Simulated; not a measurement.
# Ta3C2: one candidate structure, part 3 of 4

Where does Ta3C2 go from the start given, anti-A-type sesquioxide type (P-3m1, No. 164)?

DFT r2SCAN, scalar-relativistic, plane waves, PAW.

### 4 The relaxation

File input.yaml:

```yaml
crystal:
  lattice:
    - [3.132925668, 0.0, 0.0]
    - [-1.566462834, 2.7131932167, 0.0]
    - [0.0, 0.0, 7.5270534488]
  atoms:
    - { symbol: Ta, position: [0.0, 0.0, 0.0] }
    - { symbol: Ta, position: [0.3333333333, 0.6666666667, 0.6678971182] }
    - { symbol: Ta, position: [0.6666666667, 0.3333333333, 0.3321028818] }
    - { symbol: C, position: [0.3333333333, 0.6666666667, 0.1747691523] }
    - { symbol: C, position: [0.6666666667, 0.3333333333, 0.8252308477] }
basis:
  ecutwfc: 500
kpoints:
  mp_grid: { grid: [12, 12, 6] }
hamiltonian:
  xc: r2scan
scf:
  occupations: { method: gaussian, width: 0.1 }
output:
  forces: true
  stress: true
  eigenvalues: true
relax:
  adjacent_minimum: "off"
  f_tol: 0.01
  max_steps: 80
  cell: { stress_tol: 0.05 }
```

Launch:

```console
$ dft run input.yaml --threads 1 --pin off --max-ram 3072MiB --backend cpu --events-out ev --progress --plain --runs-dir out
```

What it wrote:

```text
Warning: RAYON_NUM_THREADS=1 ignored (pool sized by the plan → 1); use --threads N
Engine: dft, aarch64-unknown-linux-gnu
Pseudopotentials: kind: paw
Pseudopotential: Ta, paw, valence charge 13, recommended cutoff 500 eV (meta_gga), Ta.paw
Pseudopotential: C, paw, valence charge 4, recommended cutoff 500 eV (meta_gga), C.paw
Functional definition: r2SCAN
  parameter k0 = 0.174
  parameter k1 = 0.065
  parameter a1 = 4.9479
  exchange = r2scan_x(k0 = k0, k1 = k1, a1 = a1)
  correlation = r2scan_c
Crystal: 5 atoms, lattice volume = 63.982 Å³
Basis set: ecut = 500 eV, 1623 PW (Γ), exchange–correlation on 96×96×240 points (64 copies of the dense FFT grid, shifted against one another)
Bands: 29, of which v1, the nominal top of the filled ones, is band 24 counted from 1 (23 counted from 0)
Symmetry: 12 space group operations
Space group: P-3m1 (ITA 164), of the structure as read, at distance tolerance 4.0e-5 Å
k-points: 100 of 864
Non-local potential: Ta, projectors of the file, l = 0: 3, l = 1: 2, l = 2: 2, l = 3: 1
Non-local potential: C, projectors of the file, l = 0: 2, l = 1: 2, l = 2: 1
PAW form: soft (Blöchl's): semilocal exchange-correlation on the pseudo side does not see the compensation charge
PAW frozen core: Ta, regenerated for the run's functional (the file was generated under x = pbe(κ = 0.804, μ = 0.2195149727645171), c = pbe(β = 0.06672455060314922))
PAW frozen core: C, regenerated for the run's functional (the file was generated under x = pbe(κ = 0.804, μ = 0.2195149727645171), c = pbe(β = 0.06672455060314922))
PAW one-centre angular grid: Ta, 590 points (default); XC on 160 Gauss nodes
PAW one-centre angular grid: C, 302 points (default); XC on 239 of its mesh's 2573 points in the sphere
Initial density: superposition of atomic densities (neutral atoms: chi_scale 0, normalization atom), corrected by the library's trained network
Initial wavefunctions: pseudopotential atomic-orbital guess
Functional: x = r2scan, c = r2scan; τ floored in thin density (d = 2e-4 eV/Å³)
SCF iter   1: F=—  HF=-30339.262722 eV  |F-HF|=—  |Δ(HF+E_count)|=         —  Δρ=9.99e-3  dr2=1.64e-1  dr2_τ=3.18e-1  ethr=1.77e-3  ⟨swp⟩=5.7  Hψ=12444  notcnv=0
preconditioner: auto → Kerker (q_TF=auto, 2.592 Å⁻¹)  [metal: Δε(μ)=0.021 eV  Ē_g=7.893 eV  σ=0.100 eV  W_gap=0.12  n_scr=24 (ndim 8)  ℏωp=22.3 eV  f_vac=0.000  D(μ)=2.33/eV (n_scr^D=24)]
SCF iter   2: F=—  HF=-30339.353434 eV  |F-HF|=—  |Δ(HF+E_count)|=   9.07e-2  Δρ=6.28e-3  dr2=4.72e-2  dr2_τ=1.61e-3  ethr=3.48e-4  ⟨swp⟩=2.0  Hψ=4246  notcnv=0  defer=58
SCF iter   3: F=—  HF=-30339.354107 eV  |F-HF|=—  |Δ(HF+E_count)|=   6.74e-4  Δρ=1.83e-3  dr2=6.75e-3  dr2_τ=8.70e-4  ethr=1.00e-4  ⟨swp⟩=2.2  Hψ=3729  notcnv=0  defer=59
SCF iter   4: F=—  HF=-30339.353603 eV  |F-HF|=—  |Δ(HF+E_count)|=   5.04e-4  Δρ=5.48e-4  dr2=5.27e-4  dr2_τ=4.01e-5  ethr=1.44e-5  ⟨swp⟩=2.4  Hψ=3798  notcnv=0  defer=59
SCF iter   5: F=—  HF=-30339.353577 eV  |F-HF|=—  |Δ(HF+E_count)|=   2.64e-5  Δρ=1.96e-4  dr2=3.18e-5  dr2_τ=1.70e-6  ethr=1.12e-6  ⟨swp⟩=2.4  Hψ=3845  notcnv=0  defer=59
SCF iter   6: F=—  HF=-30339.353582 eV  |F-HF|=—  |Δ(HF+E_count)|=   5.01e-6  Δρ=3.50e-5  dr2=1.50e-6  dr2_τ=7.41e-8  ethr=6.77e-8  ⟨swp⟩=2.0  Hψ=4154  notcnv=0  defer=94
SCF iter   7: F=-30339.353582 eV  HF=-30339.353582 eV  |F-HF|=1.05e-8  |Δ(HF+E_count)|=   5.45e-7  Δρ=1.07e-5  dr2=7.82e-8  dr2_τ=5.39e-9  ethr=2.13e-10  ⟨swp⟩=8.7  Hψ=14823  notcnv=0
SCF 1 converged in 7 iterations: F = -30339.353582 eV  dr2 = 7.82e-8
relax step   1: F+E_penalty+E_count = -30339.35358232 eV  Δ(F+E_penalty+E_count) = +0.000e0 eV  max|allowed force component| = 4.886e-2 eV/Å  Δτ_max = 0.0000 Å  P = +0.053 GPa  Ω = 63.982 Å³  (7 SCF iters, dr2 threshold 1.00e-7 eV, accepted)
Crystal: 5 atoms, lattice volume = 64.994 Å³
Basis set: ecut = 500 eV, 1647 PW (Γ), exchange–correlation on 96×96×240 points (64 copies of the dense FFT grid, shifted against one another)
Initial density: handed on by an earlier stage of this run
Initial wavefunctions: those handed on with the density
iter 1 solved again at ethr=2.64e-4 eV; its pass at ethr=3.10e-3 eV (dr2=1.24e-1 eV) is discarded
SCF iter   1: F=—  HF=-30339.161917 eV  |F-HF|=—  |Δ(HF+E_count)|=         —  Δρ=6.26e-3  dr2=1.25e-1  dr2_τ=3.44e-1  ethr=2.64e-4  ⟨swp⟩=1.1  Hψ=17550  notcnv=0
preconditioner: auto → Kerker (q_TF=auto, 2.585 Å⁻¹)  [metal: Δε(μ)=0.010 eV  Ē_g=7.912 eV  σ=0.100 eV  W_gap=0.06  n_scr=24 (ndim 8)  ℏωp=22.1 eV  f_vac=0.000  D(μ)=2.87/eV (n_scr^D=24)]
SCF iter   2: F=—  HF=-30339.302200 eV  |F-HF|=—  |Δ(HF+E_count)|=   1.40e-1  Δρ=2.89e-3  dr2=1.89e-2  dr2_τ=6.50e-4  ethr=2.64e-4  ⟨swp⟩=2.0  Hψ=4878  notcnv=0
SCF iter   3: F=—  HF=-30339.301890 eV  |F-HF|=—  |Δ(HF+E_count)|=   3.10e-4  Δρ=1.12e-3  dr2=2.86e-3  dr2_τ=6.89e-5  ethr=4.01e-5  ⟨swp⟩=1.2  Hψ=2941  notcnv=0
SCF iter   4: F=—  HF=-30339.301685 eV  |F-HF|=—  |Δ(HF+E_count)|=   2.06e-4  Δρ=2.73e-4  dr2=1.15e-4  dr2_τ=1.25e-5  ethr=6.08e-6  ⟨swp⟩=2.3  Hψ=3665  notcnv=0
SCF iter   5: F=—  HF=-30339.301686 eV  |F-HF|=—  |Δ(HF+E_count)|=   1.11e-6  Δρ=8.66e-5  dr2=1.30e-5  dr2_τ=3.63e-7  ethr=2.46e-7  ⟨swp⟩=2.1  Hψ=3861  notcnv=0
SCF iter   6: F=—  HF=-30339.301685 eV  |F-HF|=—  |Δ(HF+E_count)|=   3.63e-7  Δρ=2.96e-5  dr2=1.61e-6  dr2_τ=6.42e-8  ethr=2.77e-8  ⟨swp⟩=2.4  Hψ=4156  notcnv=0
SCF iter   7: F=-30339.301685 eV  HF=-30339.301685 eV  |F-HF|=2.85e-7  |Δ(HF+E_count)|=   3.24e-8  Δρ=1.42e-5  dr2=4.08e-7  dr2_τ=9.90e-9  ethr=1.06e-9  ⟨swp⟩=7.1  Hψ=13040  notcnv=0
SCF 2 converged in 7 iterations: F = -30339.301685 eV  dr2 = 4.08e-7
relax step   2: F+E_penalty+E_count = -30339.30168506 eV  Δ(F+E_penalty+E_count) = +5.190e-2 eV  max|allowed force component| = 6.676e-1 eV/Å  Δτ_max = 0.0452 Å  P = -2.031 GPa  Ω = 64.994 Å³  energy of the carried Pulay correction = -3.922e-4 eV  (7 SCF iters, dr2 threshold 5.00e-7 eV, rejected (line search))
Crystal: 5 atoms, lattice volume = 64.047 Å³
iter 1 solved again at ethr=1.40e-4 eV; its pass at ethr=3.10e-3 eV (dr2=6.58e-2 eV) is discarded
SCF iter   1: F=—  HF=-30339.225975 eV  |F-HF|=—  |Δ(HF+E_count)|=         —  Δρ=4.86e-3  dr2=7.00e-2  dr2_τ=2.81e-1  ethr=1.40e-4  ⟨swp⟩=1.1  Hψ=16478  notcnv=0
preconditioner: auto → Kerker (q_TF=auto, 2.591 Å⁻¹)  [metal: Δε(μ)=0.010 eV  Ē_g=7.898 eV  σ=0.100 eV  W_gap=0.06  n_scr=24 (ndim 8)  ℏωp=22.3 eV  f_vac=0.000  D(μ)=2.31/eV (n_scr^D=24)]
SCF iter   2: F=—  HF=-30339.356069 eV  |F-HF|=—  |Δ(HF+E_count)|=   1.30e-1  Δρ=2.84e-3  dr2=2.13e-2  dr2_τ=3.06e-4  ethr=1.40e-4  ⟨swp⟩=2.0  Hψ=4973  notcnv=0
SCF iter   3: F=—  HF=-30339.354659 eV  |F-HF|=—  |Δ(HF+E_count)|=   1.41e-3  Δρ=6.64e-4  dr2=6.48e-4  dr2_τ=7.94e-5  ethr=4.54e-5  ⟨swp⟩=1.8  Hψ=3175  notcnv=0
SCF iter   4: F=—  HF=-30339.354690 eV  |F-HF|=—  |Δ(HF+E_count)|=   3.11e-5  Δρ=2.46e-4  dr2=1.68e-4  dr2_τ=1.55e-5  ethr=1.38e-6  ⟨swp⟩=2.6  Hψ=4668  notcnv=0
SCF iter   5: F=—  HF=-30339.354679 eV  |F-HF|=—  |Δ(HF+E_count)|=   1.14e-5  Δρ=1.02e-4  dr2=9.03e-6  dr2_τ=1.02e-6  ethr=3.57e-7  ⟨swp⟩=2.1  Hψ=3460  notcnv=0
SCF iter   6: F=—  HF=-30339.354677 eV  |F-HF|=—  |Δ(HF+E_count)|=   1.32e-6  Δρ=3.06e-5  dr2=5.57e-7  dr2_τ=7.50e-8  ethr=1.92e-8  ⟨swp⟩=2.0  Hψ=4059  notcnv=0
SCF iter   7: F=—  HF=-30339.354682 eV  |F-HF|=—  |Δ(HF+E_count)|=   4.37e-6  Δρ=9.38e-6  dr2=4.59e-8  dr2_τ=2.97e-9  ethr=1.19e-9  ⟨swp⟩=2.0  Hψ=4339  notcnv=0
SCF iter   8: F=—  HF=-30339.354682 eV  |F-HF|=—  |Δ(HF+E_count)|=   3.88e-8  Δρ=1.81e-6  dr2=2.29e-9  dr2_τ=1.37e-10  ethr=9.78e-11  ⟨swp⟩=2.2  Hψ=4898  notcnv=0
SCF iter   9: F=—  HF=-30339.354682 eV  |F-HF|=—  |Δ(HF+E_count)|=  8.29e-10  Δρ=3.99e-7  dr2=1.40e-10  dr2_τ=7.08e-12  ethr=4.87e-12  ⟨swp⟩=2.0  Hψ=4884  notcnv=0
SCF iter  10: F=-30339.354682 eV  HF=-30339.354682 eV  |F-HF|=1.46e-11  |Δ(HF+E_count)|=  5.82e-11  Δρ=9.57e-8  dr2=1.62e-11  dr2_τ=5.32e-13  ethr=1.00e-12  ⟨swp⟩=5.4  Hψ=10901  notcnv=0
the search or the solves at the SCF's close seem to have found levels that the self-consistency loop had missed (the run counts 1). By its estimate they hold under 1e-12 electrons; where the run keeps them, the occupations were computed again with them
SCF 3 converged in 10 iterations: F = -30339.354682 eV  dr2 = 1.62e-11
relax step   3: F+E_penalty+E_count = -30339.35468163 eV  Δ(F+E_penalty+E_count) = -1.099e-3 eV  max|allowed force component| = 4.145e-2 eV/Å  Δτ_max = 0.0039 Å  P = -0.058 GPa  Ω = 64.047 Å³  energy of the carried Pulay correction = -2.536e-5 eV  (10 SCF iters, accepted)
Crystal: 5 atoms, lattice volume = 64.093 Å³
iter 1 solved again at ethr=1.42e-6 eV; its pass at ethr=3.10e-3 eV (dr2=6.69e-4 eV) is discarded
SCF iter   1: F=—  HF=-30339.354536 eV  |F-HF|=—  |Δ(HF+E_count)|=         —  Δρ=4.74e-4  dr2=6.33e-4  dr2_τ=7.63e-4  ethr=1.42e-6  ⟨swp⟩=2.0  Hψ=14562  notcnv=0
preconditioner: auto → Kerker (q_TF=auto, 2.591 Å⁻¹)  [metal: Δε(μ)=0.023 eV  Ē_g=7.900 eV  σ=0.100 eV  W_gap=0.13  n_scr=24 (ndim 8)  ℏωp=22.2 eV  f_vac=0.000  D(μ)=2.36/eV (n_scr^D=24)]
SCF iter   2: F=—  HF=-30339.354786 eV  |F-HF|=—  |Δ(HF+E_count)|=   2.50e-4  Δρ=2.74e-4  dr2=1.99e-4  dr2_τ=1.85e-6  ethr=1.35e-6  ⟨swp⟩=2.0  Hψ=4038  notcnv=0
SCF iter   3: F=—  HF=-30339.354764 eV  |F-HF|=—  |Δ(HF+E_count)|=   2.18e-5  Δρ=1.14e-4  dr2=1.61e-5  dr2_τ=1.60e-6  ethr=4.23e-7  ⟨swp⟩=2.0  Hψ=3717  notcnv=0
SCF iter   4: F=—  HF=-30339.354761 eV  |F-HF|=—  |Δ(HF+E_count)|=   2.99e-6  Δρ=4.61e-5  dr2=3.96e-6  dr2_τ=6.57e-8  ethr=3.42e-8  ⟨swp⟩=2.0  Hψ=3734  notcnv=0
SCF iter   5: F=—  HF=-30339.354761 eV  |F-HF|=—  |Δ(HF+E_count)|=   5.48e-7  Δρ=1.13e-5  dr2=1.41e-7  dr2_τ=9.47e-9  ethr=8.42e-9  ⟨swp⟩=2.2  Hψ=3927  notcnv=0
SCF iter   6: F=-30339.354761 eV  HF=-30339.354761 eV  |F-HF|=4.73e-11  |Δ(HF+E_count)|=   1.79e-8  Δρ=3.56e-6  dr2=8.50e-9  dr2_τ=6.97e-10  ethr=2.29e-10  ⟨swp⟩=5.2  Hψ=11038  notcnv=0
SCF 4 converged in 6 iterations: F = -30339.354761 eV  dr2 = 8.50e-9
relax step   4: F+E_penalty+E_count = -30339.35476066 eV  Δ(F+E_penalty+E_count) = -7.903e-5 eV  max|allowed force component| = 7.026e-3 eV/Å  Δτ_max = 0.0021 Å  P = -0.376 GPa  Ω = 64.093 Å³  energy of the carried Pulay correction = -4.333e-5 eV  (6 SCF iters, dr2 threshold 1.07e-7 eV, accepted)
Crystal: 5 atoms, lattice volume = 64.006 Å³
iter 1 solved again at ethr=1.40e-7 eV; its pass at ethr=3.10e-3 eV (dr2=6.59e-5 eV) is discarded
SCF iter   1: F=—  HF=-30339.354775 eV  |F-HF|=—  |Δ(HF+E_count)|=         —  Δρ=1.64e-4  dr2=6.26e-5  dr2_τ=1.16e-4  ethr=1.40e-7  ⟨swp⟩=2.0  Hψ=15747  notcnv=0
preconditioner: auto → Kerker (q_TF=auto, 2.591 Å⁻¹)  [metal: Δε(μ)=0.024 eV  Ē_g=7.910 eV  σ=0.100 eV  W_gap=0.13  n_scr=24 (ndim 8)  ℏωp=22.3 eV  f_vac=0.000  D(μ)=2.37/eV (n_scr^D=24)]
SCF iter   2: F=—  HF=-30339.354906 eV  |F-HF|=—  |Δ(HF+E_count)|=   1.30e-4  Δρ=1.11e-4  dr2=1.76e-5  dr2_τ=4.66e-7  ethr=1.33e-7  ⟨swp⟩=2.9  Hψ=4999  notcnv=0
SCF iter   3: F=—  HF=-30339.354905 eV  |F-HF|=—  |Δ(HF+E_count)|=   7.74e-7  Δρ=5.65e-5  dr2=4.40e-6  dr2_τ=6.95e-7  ethr=3.75e-8  ⟨swp⟩=2.0  Hψ=4011  notcnv=0
SCF iter   4: F=—  HF=-30339.354904 eV  |F-HF|=—  |Δ(HF+E_count)|=   5.06e-7  Δρ=2.25e-5  dr2=1.02e-6  dr2_τ=1.91e-8  ethr=9.37e-9  ⟨swp⟩=2.0  Hψ=3414  notcnv=0
SCF iter   5: F=-30339.354904 eV  HF=-30339.354904 eV  |F-HF|=8.41e-9  |Δ(HF+E_count)|=   1.10e-7  Δρ=4.40e-6  dr2=2.15e-8  dr2_τ=2.41e-9  ethr=9.64e-10  ⟨swp⟩=5.5  Hψ=10357  notcnv=0
SCF 5 converged in 5 iterations: F = -30339.354904 eV  dr2 = 2.15e-8
relax step   5: F+E_penalty+E_count = -30339.35490411 eV  Δ(F+E_penalty+E_count) = -1.434e-4 eV  max|allowed force component| = 1.446e-3 eV/Å  Δτ_max = 0.0005 Å  P = +0.007 GPa  Ω = 64.006 Å³  energy of the carried Pulay correction = -9.533e-6 eV  (5 SCF iters, dr2 threshold 4.53e-7 eV, accepted)
Initial wavefunctions: pseudopotential atomic-orbital guess (no wavefunctions were taken with the density)
iter 1 solved again at ethr=8.97e-8 eV; its pass at ethr=3.10e-3 eV (dr2=4.22e-5 eV) is discarded
SCF iter   1: F=—  HF=-30339.354906 eV  |F-HF|=—  |Δ(HF+E_count)|=         —  Δρ=1.09e-5  dr2=2.91e-8  dr2_τ=7.17e-8  ethr=8.97e-8  ⟨swp⟩=3.8  Hψ=20479  notcnv=0
preconditioner: auto → Kerker (q_TF=auto, 2.591 Å⁻¹)  [metal: Δε(μ)=0.024 eV  Ē_g=7.909 eV  σ=0.100 eV  W_gap=0.14  n_scr=24 (ndim 8)  ℏωp=22.3 eV  f_vac=0.000  D(μ)=2.36/eV (n_scr^D=24)]
SCF iter   2: F=—  HF=-30339.354911 eV  |F-HF|=—  |Δ(HF+E_count)|=   4.51e-6  Δρ=6.05e-6  dr2=1.31e-8  dr2_τ=2.74e-9  ethr=6.19e-11  ⟨swp⟩=2.9  Hψ=5793  notcnv=0
SCF iter   3: F=—  HF=-30339.354911 eV  |F-HF|=—  |Δ(HF+E_count)|=   8.16e-9  Δρ=1.67e-6  dr2=3.15e-9  dr2_τ=8.11e-10  ethr=2.78e-11  ⟨swp⟩=2.0  Hψ=4052  notcnv=0
SCF iter   4: F=—  HF=-30339.354911 eV  |F-HF|=—  |Δ(HF+E_count)|=  2.91e-10  Δρ=9.15e-7  dr2=1.03e-9  dr2_τ=4.97e-11  ethr=6.70e-12  ⟨swp⟩=2.5  Hψ=4279  notcnv=0
SCF iter   5: F=-30339.354911 eV  HF=-30339.354911 eV  |F-HF|=1.09e-11  |Δ(HF+E_count)|=  7.64e-11  Δρ=3.11e-7  dr2=3.50e-11  dr2_τ=9.73e-12  ethr=1.00e-12  ⟨swp⟩=4.0  Hψ=13326  notcnv=0
SCF 6 converged in 5 iterations: F = -30339.354911 eV  dr2 = 3.50e-11
relax step   6: F+E_penalty+E_count = -30339.35491095 eV  Δ(F+E_penalty+E_count) = -6.844e-6 eV  max|allowed force component| = 1.454e-3 eV/Å  Δτ_max = 0.0000 Å  P = +0.007 GPa  Ω = 64.006 Å³  stress off target by 6.88e-3 GPa  SCF on the basis re-selected at this cell (its energy is not comparable with the rows above)  (5 SCF iters)
basis re-selected at this cell: Δ(F+E_penalty+E_count) = -6.844e-6 eV, ΔP = -0.000 GPa vs the last step (what re-selecting the basis moved, of the pressure what is left beyond the Pulay correction that the steps carried, after the strain that the cell walked since its last selection, with what the two solves' SCF thresholds leave and, on support functions, any second-order correction that the steps lacked; it is no measure of the basis error at this ecutwfc). This SCF's stress stands 6.88e-3 GPa from its target on what of the cell is left free (relax.cell.stress_tol is 5.00e-2 GPa) and its largest allowed force component is 1.45e-3 eV/Å (relax.f_tol is 1.00e-2 eV/Å): within both
SCF converged after 5 iterations
Free energy (F): -30339.354911 eV
Harris-Foulkes:  -30339.354911 eV  (|F-HF|=1.09e-11)
Internal energy: -30339.343088 eV  (E = F + TS)
E sigma→0 (E₀):  -30339.348999 eV
Entropy (-TS):   -0.011823 eV (-2.365 meV/atom)
Fermi energy:    18.809986 eV
--- Per-component energies (eV) ---
  E_band       = -307.919147
  E_kinetic    = 1282.487977
  E_local      = -1839.517465  (includes V_loc(G=0)·N_el)
  E_nonlocal   = 96.360939
  E_hartree    = 644.066345
  E_xc         = -710.962113
  E_vxc        = -800.223004  (∫ρ·V_xc dr)
  E_paw        = -25470.762723  (= ΣΔE_a)
  E_vpaw       = -375.280871  (= ΣTr[D̂ρ^β])
  E_aug_tail   = 0.000238  (compensation charges beyond the density's cutoff)
  E_vtau       = 40.120373  (kinetic-family band-sum trace: ∫τ·v_τ [+ j·A + Jᵃ·Aᵃ] dr)
  E_ewald      = -4338.697898
  E_core_change = -2.318388  (= ΣΔE_core)
  E_smearing   = -0.011823  (= −TS)
  E_closure    = 0.000000  (closes the sum)
  Σ components = -30339.354911   (vs F -30339.354911, Δ=0.00e0)
--- Forces (eV/Å), atoms counted from 1 ---
  atom   1  Ta    -0.00000000     0.00000000     0.00000000
  atom   2  Ta    -0.00000000    -0.00000000    -0.00059604
  atom   3  Ta     0.00000000     0.00000000     0.00059604
  atom   4  C      0.00000000    -0.00000000     0.00145379
  atom   5  C      0.00000000     0.00000000    -0.00145379
  max |Σ_I F_I| component: 9.25e-18 eV/Å
--- Stress (GPa, compression-positive) ---
        0.006883       0.000000       0.000000
        0.000000       0.006883      -0.000000
        0.000000      -0.000000       0.005988
  P = ⅓ Tr σ = 0.0066 GPa (0.066 kbar)
--- Band table (eV; the first three rows and the last of 100) ---
  k-point 0: bands = ["-51.6577", "-50.9523", "-50.9266", "-17.7779", "-17.3097", "-17.3097", "-17.0286", "-16.6193", "-16.6193", "-16.5883", "-16.5715", "-16.5715", "3.9989", "6.2183", "10.3506", "13.8011", "13.8578", "13.8578", "15.5503", "15.5503", "15.9073", "18.1536", "18.1536", "18.3954", "20.4727", "20.4727", "20.8392", "21.1210", "21.1210"]
  k-point 1: bands = ["-51.6577", "-50.9525", "-50.9264", "-17.7861", "-17.3097", "-17.3097", "-17.0007", "-16.6188", "-16.6188", "-16.6082", "-16.5719", "-16.5719", "4.0363", "6.1405", "10.4443", "13.6491", "13.8385", "13.8385", "15.6051", "15.6051", "16.1133", "18.1995", "18.1995", "18.2238", "20.2603", "20.2603", "20.6350", "20.6350", "20.9617"]
  k-point 2: bands = ["-51.6577", "-50.9529", "-50.9260", "-17.8017", "-17.3098", "-17.3098", "-16.9355", "-16.6585", "-16.6179", "-16.6179", "-16.5728", "-16.5728", "4.1181", "5.9820", "10.6402", "13.3685", "13.8023", "13.8023", "15.7168", "15.7168", "16.5851", "17.7993", "18.3028", "18.3028", "19.9082", "19.9082", "20.2095", "20.2095", "21.1969"]
  k-point 99: bands = ["-51.6150", "-50.8987", "-50.8987", "-17.7558", "-17.7558", "-17.6104", "-17.0354", "-17.0354", "-16.9682", "-16.9284", "-16.7046", "-16.7046", "6.6056", "6.6056", "12.0358", "12.8022", "12.8022", "13.6390", "14.2191", "14.2191", "16.6162", "17.4610", "17.4610", "18.9362", "20.8296", "20.8296", "21.7524", "22.0979", "23.4075"]
--- Relaxed structure (5 steps of the walk, 4 accepted, 1 SCFs on fresh bases) ---
  F+E_penalty+E_count = -30339.35491095 eV   max|allowed force component| = 1.454e-3 eV/Å   (the final SCF, on the basis selected at the relaxed cell)
  cell:  # Å, volume = 64.0061 Å³
    - [3.127414619628038, 0.0, 4.022913590686559e-34]
    - [-1.563707309814019, 2.708420508764728, -8.979347528871743e-34]
    - [9.66530611499908e-34, -1.933061222999816e-33, 7.556487104292255]
  atoms:
    - { symbol: Ta, position: [-4.691343379957572e-35, -5.915323724300288e-37, -1.224346090912375e-20] }
    - { symbol: Ta, position: [0.33333333333333337, 0.6666666666666667, 0.6680880731580756] }
    - { symbol: Ta, position: [0.6666666666666666, 0.33333333333333337, 0.33191192684192444] }
    - { symbol: C, position: [0.33333333333333337, 0.6666666666666667, 0.17408771318231828] }
    - { symbol: C, position: [0.6666666666666666, 0.33333333333333337, 0.8259122868176819] }
```


The steps of the relaxation:

```
step  energy from step 1 (eV/cell)  largest force component (eV/Å)  pressure (GPa)  volume (Å³)
   1                        0.0000                          0.0489            0.05        63.98
   2                        0.0519                          0.6676           -2.03        64.99
   3                       -0.0011                          0.0415           -0.06        64.05
   4                       -0.0012                          0.0070           -0.38        64.09
   5                       -0.0013                          0.0014            0.01        64.01
   6                       -0.0013                          0.0015            0.01        64.01
```

Step 1 is the start. Step 6 repeats the geometry before it on a plane-wave basis chosen anew for that cell, so its energy need not be comparable with the rows above. Step 2 was tried and not accepted.

|  | before | after | change |
| --- | --- | --- | --- |
| a (Å) | 3.133 | 3.127 | -0.2 % |
| b (Å) | 3.133 | 3.127 | -0.2 % |
| c (Å) | 7.527 | 7.556 | +0.4 % |
| volume (Å³/atom) | 12.80 | 12.80 | 0.0 % |
| shortest distance (Å) | 2.162 | 2.164 | +0.1 % |
| space group (0.01 Å) | P-3m1 | P-3m1 | same |

Forces and stress were held to the start's 12 operations: a distortion of lower symmetry was not tested.

(Continued in part 4 of 4.)

Run times: 4 timed runs behind this (inputs of 5 atoms) took 6.5 s to 1.9 min of wall time each, on one thread of Arm Neoverse V2. Among them: r2SCAN single point, 6.5 s; r2SCAN cell relaxation (2 runs), 1.7 to 1.9 min each. Each time covers all that its run computed. The hosts were shared, and the program was a development build.
